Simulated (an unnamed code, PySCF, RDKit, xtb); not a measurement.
# Isomers of CdSi2NH6F, a sample narrowed down, part 2 of 2

Which of a sample of isomers of CdSi2NH6F is the most stable in the gas at 298.15 K, and what are its properties? The sample is small against all isomers, and the most stable one of this formula need not be in it. One structure proposed beforehand is put among the starts (marked given), to see whether the search confirms or beats it.

xtb, the unnamed code and PySCF; isolated molecules. Earlier steps stand in the parts before.

**10. Last filter: a higher level**

Each finalist gets a single point at CCSD(T)/def2-SVP + MP2/def2-TZVPP - MP2/def2-SVP.

c891ar, CCSD(T)/def2-SVP:

The input, input.yaml:

```yaml
crystal:
  periodic: [false, false, false]
  atoms:
    - {symbol: Cd, position_ang: [-0.073084, -0.987135, 1.961506]}
    - {symbol: F, position_ang: [-0.144153, -1.860811, 3.673912]}
    - {symbol: "N", position_ang: [0.002825, -0.063119, 0.183411]}
    - {symbol: Si, position_ang: [-1.492482, 0.472160, -0.530355]}
    - {symbol: Si, position_ang: [1.550415, 0.087895, -0.600224]}
    - {symbol: H, position_ang: [-2.581875, 0.327452, 0.489789]}
    - {symbol: H, position_ang: [-1.418444, 1.907372, -0.952134]}
    - {symbol: H, position_ang: [-1.884172, -0.330743, -1.733806]}
    - {symbol: H, position_ang: [2.614763, -0.327402, 0.370911]}
    - {symbol: H, position_ang: [1.815630, 1.498636, -1.027657]}
    - {symbol: H, position_ang: [1.676079, -0.781303, -1.814753]}
basis:
  gaussian: {orbitals: def2-SVP}
correlation: {method: ccsd_t, frozen_orbitals: {F: 1, "N": 1, H: 0, Cd: 0, Si: 5}}
```

Command:

```
$ dft run input.yaml --threads 2 --pin off --max-ram 5220MiB --events-out events.jsonl --progress --plain --runs-dir runs
```

The log of the run, cut to the lines that bear on the results:

```text
Warning: RAYON_NUM_THREADS=2 ignored (pool sized by the plan → 2); use --threads N
Functional definition: HF
  name "HF"
[...]
1234 factors; integrals over basis functions are off by at most 1.2e-3 eV
[...]
mean field -24539.72108440 eV, -901.8181162313 hartree, gradient 2.5e-6 eV, S^2 0.000000; 0 other end points of the search recorded, 0 dependent functions left out
12 core orbitals not correlated, not the lowest: weight in the atoms' cores, before any rotation towards them, 1.000 or more for the frozen orbitals, at most 0.000 for the correlated occupied ones
reference -24539.72108440 eV, -901.8181162313 hartree; 23, 23 occupied and 90, 90 virtual orbitals, 1234 factors
second order -25.35584984 eV of doubles, -0.00000000 eV of singles
cycle   1  -25.32786925 eV  change    2.8e-2 eV  update   1.4e-1
[...]
cycle  11  -26.20101418 eV  change    3.0e-5 eV  update   1.1e-5
perturbative correction -0.63645032 eV, -0.0233891179 hartree
Total energy: -24566.55854890 eV, -902.8043748606 hartree
```

Wall time 41 s (2 threads of Arm Neoverse V1, shared host); peak memory 0.86 GiB.

**11. c891ar at MP2/def2-TZVPP**

Changes to input.yaml since step 10:

```diff
@@ -5,3 +5,3 @@
     - {symbol: F, position_ang: [-0.144153, -1.860811, 3.673912]}
-    - {symbol: "N", position_ang: [0.002825, -0.063119, 0.183411]}
+    - {symbol: N, position_ang: [0.002825, -0.063119, 0.183411]}
     - {symbol: Si, position_ang: [-1.492482, 0.472160, -0.530355]}
@@ -15,3 +15,4 @@
 basis:
-  gaussian: {orbitals: def2-SVP}
-correlation: {method: ccsd_t, frozen_orbitals: {F: 1, "N": 1, H: 0, Cd: 0, Si: 5}}
+  gaussian: {orbitals: def2-TZVPP}
+correlation: {method: mp2, frozen_orbitals: {F: 1, "N": 1, H: 0, Cd: 0, Si: 5}}
+magnetization: {spin_polarized: false, initial_magnetization: 0}
```

Command:

```
$ dft run input.yaml --threads 2 --pin off --max-ram 5220MiB --events-out events.jsonl --progress --plain --runs-dir runs
```

The log of the run:

```text
Warning: RAYON_NUM_THREADS=2 ignored (pool sized by the plan → 2); use --threads N
[... 2 set-up lines as earlier in the session ...]
  exchange = exact_x
  correlation = 0
1726 factors; integrals over basis functions are off by at most 1.2e-3 eV
mean field evaluation 1: about -24546.0209 eV, gradient 5.0e1 eV
mean field evaluation 2: about -24546.4618 eV, gradient 5.1e1 eV
mean field evaluation 4: about -24551.6858 eV, gradient 4.1e0 eV
mean field evaluation 8: about -24551.7687 eV, gradient 5.0e-1 eV
mean field evaluation 16: about -24551.7696 eV, gradient 1.3e-6 eV
mean field -24551.76955966 eV, -902.2608895302 hartree, gradient 1.3e-6 eV, S^2 0.000000; 0 other end points of the search recorded, 0 dependent functions left out
12 core orbitals not correlated, not the lowest: weight in the atoms' cores, before any rotation towards them, 1.000 or more for the frozen orbitals, at most 0.000 for the correlated occupied ones
reference -24551.76955966 eV, -902.2608895302 hartree; 23, 23 occupied and 251, 251 virtual orbitals, 1726 factors
second order -38.96675086 eV of doubles, -0.00000000 eV of singles
Total energy: -24590.73631051 eV, -903.6928912116 hartree
```

It took 13 s on 2 threads of Arm Neoverse V1, shared host; peak memory 0.8 GiB.

**12. c681 at CCSD(T)/def2-SVP**

The input, input.yaml:

```yaml
crystal:
  periodic: [false, false, false]
  atoms:
    - {symbol: Cd, position_ang: [0.642576, -0.779027, 0.119120]}
    - {symbol: F, position_ang: [1.233913, -2.681755, 0.353440]}
    - {symbol: "N", position_ang: [3.042784, -0.704832, 0.185493]}
    - {symbol: Si, position_ang: [-3.138712, 1.331735, -0.260283]}
    - {symbol: Si, position_ang: [-0.817978, 1.172063, -0.148321]}
    - {symbol: H, position_ang: [-3.787014, 0.826586, 0.992909]}
    - {symbol: H, position_ang: [-3.525937, 2.766030, -0.441195]}
    - {symbol: H, position_ang: [-3.688071, 0.549471, -1.414503]}
    - {symbol: H, position_ang: [3.538956, -0.313836, 0.984311]}
    - {symbol: H, position_ang: [3.588569, -0.498709, -0.649255]}
    - {symbol: H, position_ang: [2.976414, -1.724727, 0.298884]}
basis:
  gaussian:
    orbitals: def2-SVP
magnetization:
  spin_polarized: true
  initial_magnetization: 2
correlation:
  method: ccsd_t
  frozen_orbitals: {F: 1, "N": 1, H: 0, Cd: 0, Si: 5}
scf:
  omitted_lower_state_checks: [cluster_reference]
```

Command:

```
$ dft run input.yaml --threads 2 --pin off --max-ram 5220MiB --events-out events.jsonl --progress --plain --runs-dir runs
```

The log of the run, cut to the lines that bear on the results:

```text
Warning: RAYON_NUM_THREADS=2 ignored (pool sized by the plan → 2); use --threads N
[... 2 set-up lines as earlier in the session ...]
[...]
1245 factors; integrals over basis functions are off by at most 1.2e-3 eV
[...]
mean field -24538.19994579 eV, -901.7622154183 hartree, gradient 2.5e-6 eV, S^2 2.019200; 0 other end points of the search recorded, 0 dependent functions left out
12 core orbitals not correlated, not the lowest: weight in the atoms' cores, before any rotation towards them, 1.000 or more for the frozen orbitals, at most 0.000 for the correlated occupied ones
reference -24538.19994579 eV, -901.7622154183 hartree; 24, 22 occupied and 89, 91 virtual orbitals, 1245 factors
second order -24.82369891 eV of doubles, -0.00000000 eV of singles
cycle   1  -25.05893649 eV  change   -2.4e-1 eV  update   1.3e-1
[...]
cycle  11  -25.84180406 eV  change    3.0e-5 eV  update   2.4e-5
perturbative correction -0.59952569 eV, -0.0220321628 hartree
Total energy: -24564.64127554 eV, -902.7339163643 hartree
Checks for a lower state left out: cluster_reference
```

It took 2.9 min on 2 threads of Arm Neoverse V1, shared host; peak memory 2.1 GiB.

**13. Free energies and the winner**

Energies in kcal/mol from c891ar; G adds the thermal terms to the CCSD(T)/def2-SVP + MP2/def2-TZVPP - MP2/def2-SVP energy.

```csv
label,SMILES,spin,PBE0-D4/def2-SVP,HF/def2-SVP,MP2/def2-SVP,CCSD(T)/def2-SVP + MP2/def2-TZVPP - MP2/def2-SVP,G,share at equilibrium,T1
c891ar,[F][Cd][N]([SiH3])[SiH3],singlet,0.0,0.0,0.0,0.0,0.0,100.0 %,0.016
c681,[NH3][Cd]([F])[Si][SiH3] ‡,triplet,38.5,35.1,47.3,52.7,56.2,< 0.1 %,0.015
```

‡ marks the bonded skeleton alone, with all bonds drawn single: no Lewis structure was assigned that passes a check against the bond lengths.

Lowest found: c891ar, `[F][Cd][N]([SiH3])[SiH3]`, a singlet. Bond lengths: Cd1–F2 1.924 Å, Cd1–N3 2.005 Å, N3–Si4 1.741 Å, N3–Si5 1.741 Å, Si4–H6 1.499 Å, Si4–H7 1.498 Å, Si4–H8 1.499 Å, Si5–H9 1.499 Å, Si5–H10 1.498 Å, Si5–H11 1.499 Å. Some angles: F2–Cd1–N3 179.6°, Cd1–N3–Si4 118.2°, Cd1–N3–Si5 118.2°, Si4–N3–Si5 123.5°, N3–Si4–H6 108.4°, N3–Si4–H7 111.6°, N3–Si4–H8 112.9°, N3–Si5–H9 108.4°, N3–Si5–H10 111.6°, N3–Si5–H11 112.9°.

```xyz
11

Cd   -0.0731   -0.9871    1.9615
F    -0.1442   -1.8608    3.6739
N     0.0028   -0.0631    0.1834
Si   -1.4925    0.4722   -0.5304
Si    1.5504    0.0879   -0.6002
H    -2.5819    0.3275    0.4898
H    -1.4184    1.9074   -0.9521
H    -1.8842   -0.3307   -1.7338
H     2.6148   -0.3274    0.3709
H     1.8156    1.4986   -1.0277
H     1.6761   -0.7813   -1.8148
```

**14. Density, orbitals and dipole (PBE0/def2-TZVPD)**

The input, input.yaml:

```yaml
crystal:
  periodic: [false, false, false]
  atoms:
    - {symbol: Cd, position_ang: [-0.073084, -0.987135, 1.961506]}
    - {symbol: F, position_ang: [-0.144153, -1.860811, 3.673912]}
    - {symbol: "N", position_ang: [0.002825, -0.063119, 0.183411]}
    - {symbol: Si, position_ang: [-1.492482, 0.472160, -0.530355]}
    - {symbol: Si, position_ang: [1.550415, 0.087895, -0.600224]}
    - {symbol: H, position_ang: [-2.581875, 0.327452, 0.489789]}
    - {symbol: H, position_ang: [-1.418444, 1.907372, -0.952134]}
    - {symbol: H, position_ang: [-1.884172, -0.330743, -1.733806]}
    - {symbol: H, position_ang: [2.614763, -0.327402, 0.370911]}
    - {symbol: H, position_ang: [1.815630, 1.498636, -1.027657]}
    - {symbol: H, position_ang: [1.676079, -0.781303, -1.814753]}
basis:
  gaussian:
    orbitals: def2-TZVPD
hamiltonian:
  xc: pbe0
output: {forces: true, orbitals: {seedname: orbitals}}
```

Command:

```
$ dft run input.yaml --threads 2 --pin off --max-ram 5220MiB --events-out events.jsonl --progress --plain --runs-dir runs
```

The log of the run, cut to the lines that bear on the results:

```text
Warning: RAYON_NUM_THREADS=2 ignored (pool sized by the plan → 2); use --threads N
[... 2 set-up lines as earlier in the session ...]
[...]
1694 factors; their error is unknown
[...]
mean field -24617.50144806 eV, -904.6764918743 hartree, gradient 1.5e-5 eV, S^2 0.000000; 0 other end points of the search recorded, 0 dependent functions left out
[...]
reference -24617.50149652 eV, -904.6764936554 hartree; 35, 35 occupied and 222, 222 virtual orbitals, 1694 factors
Total energy: -24617.50149652 eV, -904.6764936554 hartree
Atom 0 at    -0.073084    -0.987135     1.961506 Å, force     0.006784     0.085154    -0.172878 eV/Å
Atom 1 at    -0.144153    -1.860811     3.673912 Å, force    -0.005646    -0.070851     0.143847 eV/Å
Atom 2 at     0.002825    -0.063119     0.183411 Å, force     0.013437     0.178434    -0.396417 eV/Å
Atom 3 at    -1.492482     0.472160    -0.530355 Å, force     0.196981    -0.083869     0.133474 eV/Å
Atom 4 at     1.550415     0.087895    -0.600224 Å, force    -0.205365    -0.032958     0.142680 eV/Å
Atom 5 at    -2.581875     0.327452     0.489789 Å, force     0.107048     0.010821    -0.093805 eV/Å
Atom 6 at    -1.418444     1.907372    -0.952134 Å, force     0.016707    -0.141293     0.045830 eV/Å
Atom 7 at    -1.884172    -0.330743    -1.733806 Å, force     0.058307     0.069175     0.118353 eV/Å
Atom 8 at     2.614763    -0.327402     0.370911 Å, force    -0.105174     0.037465    -0.089005 eV/Å
Atom 9 at     1.815630     1.498636    -1.027657 Å, force    -0.049154    -0.133012     0.047483 eV/Å
Atom 10 at     1.676079    -0.781303    -1.814753 Å, force    -0.033925     0.080936     0.120439 eV/Å
Dipole moment:     0.012285     0.149309    -0.286682 e Å
```

Run time: 15 s. Hardware: 2 threads of Arm Neoverse V1, shared host; peak memory 0.89 GiB.

**15. Electronic excitations (TD-PBE0/def2-SVPD)**

An in-house driver calls PySCF's response routines at TD-PBE0/def2-SVPD; it has no typed input.

The log of the run:

```text
coarse grid: 46288 points
cycle   1  E = -901.7186393264  dE = -1.171e+01  |g| = 2.561e+00  |ddm| = 1.049e+01
cycle   2  E = -825.0429272557  dE =  7.668e+01  |g| = 9.181e+00  |ddm| = 7.026e+01
cycle   3  E = -903.7648502242  dE = -7.872e+01  |g| = 1.355e+00  |ddm| = 7.048e+01
cycle   4  E = -903.5336294280  dE =  2.312e-01  |g| = 1.874e+00  |ddm| = 2.831e+00
cycle   5  E = -904.2406837694  dE = -7.071e-01  |g| = 2.735e-01  |ddm| = 1.532e+00
cycle   6  E = -904.2404721646  dE =  2.116e-04  |g| = 2.777e-01  |ddm| = 5.987e-01
cycle   7  E = -904.2563645229  dE = -1.589e-02  |g| = 2.237e-02  |ddm| = 2.766e-01
cycle   8  E = -904.2564899990  dE = -1.255e-04  |g| = 1.014e-02  |ddm| = 3.709e-02
cycle   9  E = -904.2565163548  dE = -2.636e-05  |g| = 2.239e-03  |ddm| = 1.638e-02
cycle  10  E = -904.2565178137  dE = -1.459e-06  |g| = 5.570e-04  |ddm| = 3.173e-03
final grid: 93088 points
cycle  11  E = -904.2565221691  dE = -1.506e-07  |g| = 5.340e-04  |ddm| = 2.861e-03
cycle  12  E = -904.2565221123  dE =  5.684e-08  |g| = 7.774e-04  |ddm| = 9.989e-04
cycle  13  E = -904.2565222111  dE = -9.875e-08  |g| = 1.571e-04  |ddm| = 5.992e-04
cycle  14  E = -904.2565222156  dE = -4.587e-09  |g| = 1.836e-05  |ddm| = 1.585e-04
cycle  15  E = -904.2565222157  dE = -5.321e-11  |g| = 9.420e-06  |ddm| = 2.700e-05
converged SCF energy = -904.2565222157

Static polarisability (au): isotropic 88.749, principal 72.574 90.047 103.626

Singlet excitations
state   eV       nm        f      main configurations
  1   4.2652    290.7   0.00881   H->L 0.99
  2   5.8126    213.3   0.01863   H-1->L 0.75, H->L+2 0.24
  3   5.8730    211.1   0.00078   H->L+1 0.99
  4   6.1940    200.2   0.06789   H->L+2 0.72, H-1->L 0.22
  5   6.4329    192.7   0.00390   H-4->L 0.97
  6   6.4682    191.7   0.01040   H-5->L 0.76, H->L+3 0.21
  7   6.5338    189.8   0.00105   H-2->L 0.62, H-3->L 0.34
  8   6.5757    188.5   0.00314   H->L+3 0.76, H-5->L 0.20

Triplet excitations (Tamm-Dancoff, eV): 3.9296 5.3538 5.7037
```

The roots found:

```csv
excited state,energy (eV),strength
1,4.265,0.0088
2,5.813,0.0186
3,5.873,0.0008
4,6.194,0.0679
5,6.433,0.0039
6,6.468,0.0104
7,6.534,0.0010
8,6.576,0.0031
```

**16. The cation at the same geometry (PBE0/def2-TZVPD)**

The input, input.yaml:

```yaml
crystal:
  periodic: [false, false, false]
  atoms:
    - symbol: Cd
      position_ang: [-0.073084, -0.987135, 1.961506]
    - symbol: F
      position_ang: [-0.144153, -1.860811, 3.673912]
    - symbol: N
      position_ang: [0.002825, -0.063119, 0.183411]
    - symbol: Si
      position_ang: [-1.492482, 0.472160, -0.530355]
    - symbol: Si
      position_ang: [1.550415, 0.087895, -0.600224]
    - symbol: H
      position_ang: [-2.581875, 0.327452, 0.489789]
    - symbol: H
      position_ang: [-1.418444, 1.907372, -0.952134]
    - symbol: H
      position_ang: [-1.884172, -0.330743, -1.733806]
    - symbol: H
      position_ang: [2.614763, -0.327402, 0.370911]
    - symbol: H
      position_ang: [1.815630, 1.498636, -1.027657]
    - symbol: H
      position_ang: [1.676079, -0.781303, -1.814753]
basis:
  gaussian:
    orbitals: def2-TZVPD
hamiltonian:
  xc: pbe0
magnetization:
  spin_polarized: true
  initial_magnetization: 1
total_charge: 1
```

Command:

```
$ dft run input.yaml --threads 2 --pin off --max-ram 5220MiB --events-out events.jsonl --progress --plain --runs-dir runs
```

The log of the run:

```text
Warning: RAYON_NUM_THREADS=2 ignored (pool sized by the plan → 2); use --threads N
[... 2 set-up lines as earlier in the session ...]
  parameter a = 0.25
  parameter kappa = 0.804
  parameter beta = 0.06672455060314922
  exchange = (1 - a)*pbe_x(kappa = kappa, mu = beta*pi^2/3) + a*exact_x
  correlation = pbe_c(beta = beta)
1694 factors; their error is unknown
mean field evaluation 1: about -24587.9359 eV, gradient 7.4e1 eV
mean field evaluation 2: about -24457.9667 eV, gradient 1.8e2 eV
mean field evaluation 4: about -24605.1290 eV, gradient 2.7e1 eV
mean field evaluation 8: about -24608.1133 eV, gradient 4.5e-1 eV
mean field evaluation 16: about -24608.2036 eV, gradient 1.5e-3 eV
mean field -24608.20362251 eV, -904.3348030879 hartree, gradient 7.8e-5 eV, S^2 0.758833; 0 other end points of the search recorded, 0 dependent functions left out
reference -24608.20367330 eV, -904.3348049542 hartree; 35, 34 occupied and 222, 223 virtual orbitals, 1694 factors
Total energy: -24608.20367330 eV, -904.3348049542 hartree
```

Wall time 20 s (2 threads of Arm Neoverse V1, shared host); peak memory 1.1 GiB.

Difference from the parent: 9.30 eV.

**17. The anion at the same geometry (PBE0/def2-TZVPD)**

The input, input.yaml:

```yaml
crystal:
  periodic: [false, false, false]
  atoms:
    - {symbol: Cd, position_ang: [-0.073084, -0.987135, 1.961506]}
    - {symbol: F, position_ang: [-0.144153, -1.860811, 3.673912]}
    - {symbol: N, position_ang: [0.002825, -0.063119, 0.183411]}
    - {symbol: Si, position_ang: [-1.492482, 0.472160, -0.530355]}
    - {symbol: Si, position_ang: [1.550415, 0.087895, -0.600224]}
    - {symbol: H, position_ang: [-2.581875, 0.327452, 0.489789]}
    - {symbol: H, position_ang: [-1.418444, 1.907372, -0.952134]}
    - {symbol: H, position_ang: [-1.884172, -0.330743, -1.733806]}
    - {symbol: H, position_ang: [2.614763, -0.327402, 0.370911]}
    - {symbol: H, position_ang: [1.815630, 1.498636, -1.027657]}
    - {symbol: H, position_ang: [1.676079, -0.781303, -1.814753]}
basis:
  gaussian:
    orbitals: def2-TZVPD
total_charge: -1
magnetization:
  spin_polarized: true
  initial_magnetization: 1
hamiltonian:
  xc: {name: PBE0}
scf:
  lower_state_search: off
```

Command:

```
$ dft run input.yaml --threads 2 --pin off --max-ram 5220MiB --events-out events.jsonl --progress --plain --runs-dir runs
```

The log of the run, cut to the lines that bear on the results:

```text
Warning: RAYON_NUM_THREADS=2 ignored (pool sized by the plan → 2); use --threads N
[... 2 set-up lines as earlier in the session ...]
[...]
1694 factors; their error is unknown
[...]
mean field -24617.98684122 eV, -904.6943297440 hartree, gradient 5.9e-6 eV, S^2 0.751764; 0 other end points of the search recorded, 0 dependent functions left out
reference -24617.98689256 eV, -904.6943316307 hartree; 36, 35 occupied and 221, 222 virtual orbitals, 1694 factors
Total energy: -24617.98689256 eV, -904.6943316307 hartree
Checks for a lower state left out: stability, starts, cluster_reference, orbital_swaps, neighbouring_geometries, increment
```

It took 14 s on 2 threads of Arm Neoverse V1, shared host; peak memory 0.97 GiB.

Parent less the species with the added electron: 0.49 eV.

**18. The triplet at the same geometry (PBE0/def2-TZVPD)**

Changes to input.yaml since step 17:

```diff
@@ -1 +1,4 @@
+basis:
+  gaussian:
+    orbitals: def2-TZVPD
 crystal:
@@ -14,12 +17,6 @@
     - {symbol: H, position_ang: [1.676079, -0.781303, -1.814753]}
-basis:
-  gaussian:
-    orbitals: def2-TZVPD
-total_charge: -1
 magnetization:
   spin_polarized: true
-  initial_magnetization: 1
+  initial_magnetization: 2
 hamiltonian:
   xc: {name: PBE0}
-scf:
-  lower_state_search: off
```

Command:

```
$ dft run input.yaml --threads 2 --pin off --max-ram 5220MiB --events-out events.jsonl --progress --plain --runs-dir runs
```

The log of the run, cut to the lines that bear on the results:

```text
Warning: RAYON_NUM_THREADS=2 ignored (pool sized by the plan → 2); use --threads N
[... 7 set-up lines as earlier in the session ...]
1694 factors; their error is unknown
mean field evaluation 1: about -24599.5134 eV, gradient 5.7e1 eV
mean field evaluation 2: about -24555.0647 eV, gradient 1.1e2 eV
mean field evaluation 4: about -24611.7380 eV, gradient 2.0e1 eV
mean field evaluation 8: about -24613.4107 eV, gradient 3.0e-1 eV
mean field evaluation 16: about -24613.5056 eV, gradient 3.9e-3 eV
mean field -24613.50560613 eV, -904.5296473918 hartree, gradient 6.8e-5 eV, S^2 2.007062; 2 other end points of the search recorded, 0 dependent functions left out
reference -24613.50565526 eV, -904.5296491973 hartree; 36, 34 occupied and 221, 223 virtual orbitals, 1694 factors
Total energy: -24613.50565526 eV, -904.5296491973 hartree
```

Run time: 23 s. Hardware: 2 threads of Arm Neoverse V1, shared host; peak memory 1.1 GiB.

It lies 4.00 eV above the singlet.

**19. What came out**

This closing draws on all 2 parts.

| quantity | value |
| --- | --- |
| lowest structure found | [F][Cd][N]([SiH3])[SiH3], singlet |
| next finalist | [NH3][Cd]([F])[Si][SiH3] ‡, triplet, 56.2 kcal/mol higher in G |
| share at equilibrium, among the finalists | 100.0 % |
| funnel | 10 starts, 3 minima at GFN2-xTB, 5 screening runs, 1 rescued, 3 relaxed, 2 ranked |
| dipole moment (PBE0/def2-TZVPD) | 1.55 D |
| HOMO energy (PBE0/def2-TZVPD) | -7.61 eV |
| LUMO energy (PBE0/def2-TZVPD) | -2.02 eV |
| HOMO–LUMO gap (PBE0/def2-TZVPD) | 5.59 eV |
| lowest excitation (TD-PBE0/def2-SVPD) | 4.27 eV (f = 0.009) |
| strongest of the states computed, same level | 6.19 eV (f = 0.068) |
| lowest triplet excitation, same level, Tamm-Dancoff | 3.93 eV |
| vertical ionisation energy | 9.30 eV |
| vertical electron affinity | 0.49 eV |
| vertical triplet less singlet | +4.00 eV |

In words: The lowest structure found is `[F][Cd][N]([SiH3])[SiH3]`. The margin of 56.2 kcal/mol over the next finalist is beyond the usual error of the last level; it says nothing of structures that weren't ranked. PBE0-D4/def2-SVP, HF/def2-SVP and MP2/def2-SVP already put its bonding pattern lowest among the structures in one piece. Spin-orbit coupling, which matters for elements this heavy, is left out. The structure proposed beforehand is the winner. Lowest found is not proven lowest: the search is finite, and each finalist counts with one conformer. Only 1 drawn pattern was tried, so whole families of isomers are missing, and the result ranks this sample alone. The lowest isomer need not be the one that is made and kept in a bottle, which depends on barriers.

‡ marks the bonded skeleton alone, with all bonds drawn single: no Lewis structure was assigned that passes a check against the bond lengths.
